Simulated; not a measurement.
# TeRh3O8: the cost of one run

Method: DFT PBE, scalar-relativistic, plane waves, PAW.

1 further run of the same task is left out (set aside as unsound or not needed).

## (1) Starting point

The structure is trigonal, space group R-3m (No. 166). The conventional cell has a = 5.759 Å, b = 5.759 Å, c = 13.662 Å, α = 90.00°, β = 90.00°, γ = 120.00°. Co (site symmetry 2/m) has 6 O at 1.87 to 1.92 Å as nearest neighbours. Te (site symmetry -3m) has 6 O at 1.95 Å as nearest neighbours. Around O (site symmetry 3m) lie 3 Co at 1.87 Å. Around O (site symmetry m) lie 2 Co at 1.92 Å and 1 Te at 1.95 Å.

As a file:

```xyz
12
Lattice="2.8796 1.6626 4.5541 -2.8796 1.6626 4.5541 0.0000 -3.3251 4.5541" Properties=species:S:1:pos:R:3 pbc="T T T"
Co    1.4398   -0.8313    4.5541
Co   -1.4398   -0.8313    4.5541
Co    0.0000    1.6626    4.5541
Te    0.0000    0.0000    0.0000
O     0.0000    0.0000    3.7005
O     0.0000    0.0000    9.9618
O     0.0000    1.6420    8.1294
O    -1.4220   -0.8210    8.1294
O     1.4220   -0.8210    8.1294
O    -1.4220    0.8210    5.5329
O     1.4220    0.8210    5.5329
O     0.0000   -1.6420    5.5329
```

The structure comes from the Materials Project (structure only).

## (2) One element swapped, cell strained: Co → Rh, first probe

Against the listed cell: Rh takes all sites of Co, and lengths are scaled by 1.028 as a first guess of the size; strain xx, yy, zz, yz, xz, xy = -3.5, -3.5, -3.5, +0.0, +0.0, +0.0 %.

Input file input.yaml:

```yaml
crystal:
  lattice:
    - [2.8561228027, 1.648983269, 4.5169236822]
    - [-2.8561228027, 1.648983269, 4.5169236822]
    - [0.0, -3.297966538, 4.5169236822]
  atoms:
    - { symbol: Rh, position: [0.5, 0.0, 0.5], spin: 1.0 }
    - { symbol: Rh, position: [0.0, 0.5, 0.5], spin: 1.0 }
    - { symbol: Rh, position: [0.5, 0.5, 0.0], spin: 1.0 }
    - { symbol: Te, position: [0.0, 0.0, 0.0] }
    - { symbol: O, position: [0.27085262, 0.27085262, 0.27085262] }
    - { symbol: O, position: [0.72914738, 0.72914738, 0.72914738] }
    - { symbol: O, position: [0.75962633, 0.75962633, 0.26581374] }
    - { symbol: O, position: [0.26581374, 0.75962633, 0.75962633] }
    - { symbol: O, position: [0.75962633, 0.26581374, 0.75962633] }
    - { symbol: O, position: [0.24037367, 0.73418626, 0.24037367] }
    - { symbol: O, position: [0.73418626, 0.24037367, 0.24037367] }
    - { symbol: O, position: [0.24037367, 0.24037367, 0.73418626] }
basis:
  ecutwfc: 420
kpoints:
  mp_grid: { grid: [6, 6, 6] }
hamiltonian:
  xc: pbe
scf:
  occupations: { method: gaussian, width: 0.1 }
  lower_state_search: "off"
output:
  forces: true
  stress: true
  eigenvalues: true
  populations: true
magnetization:
  spin_polarized: true
```

The run is started by

```
$ dft run input.yaml --threads 2 --pin off --max-ram 2662MiB --backend cpu --events-out ev --progress --plain --runs-dir out
```

What time and memory should one allow on 2 threads of an x86-64 CPU, shared host?

About 68 s, with a peak of 0.73 GiB.
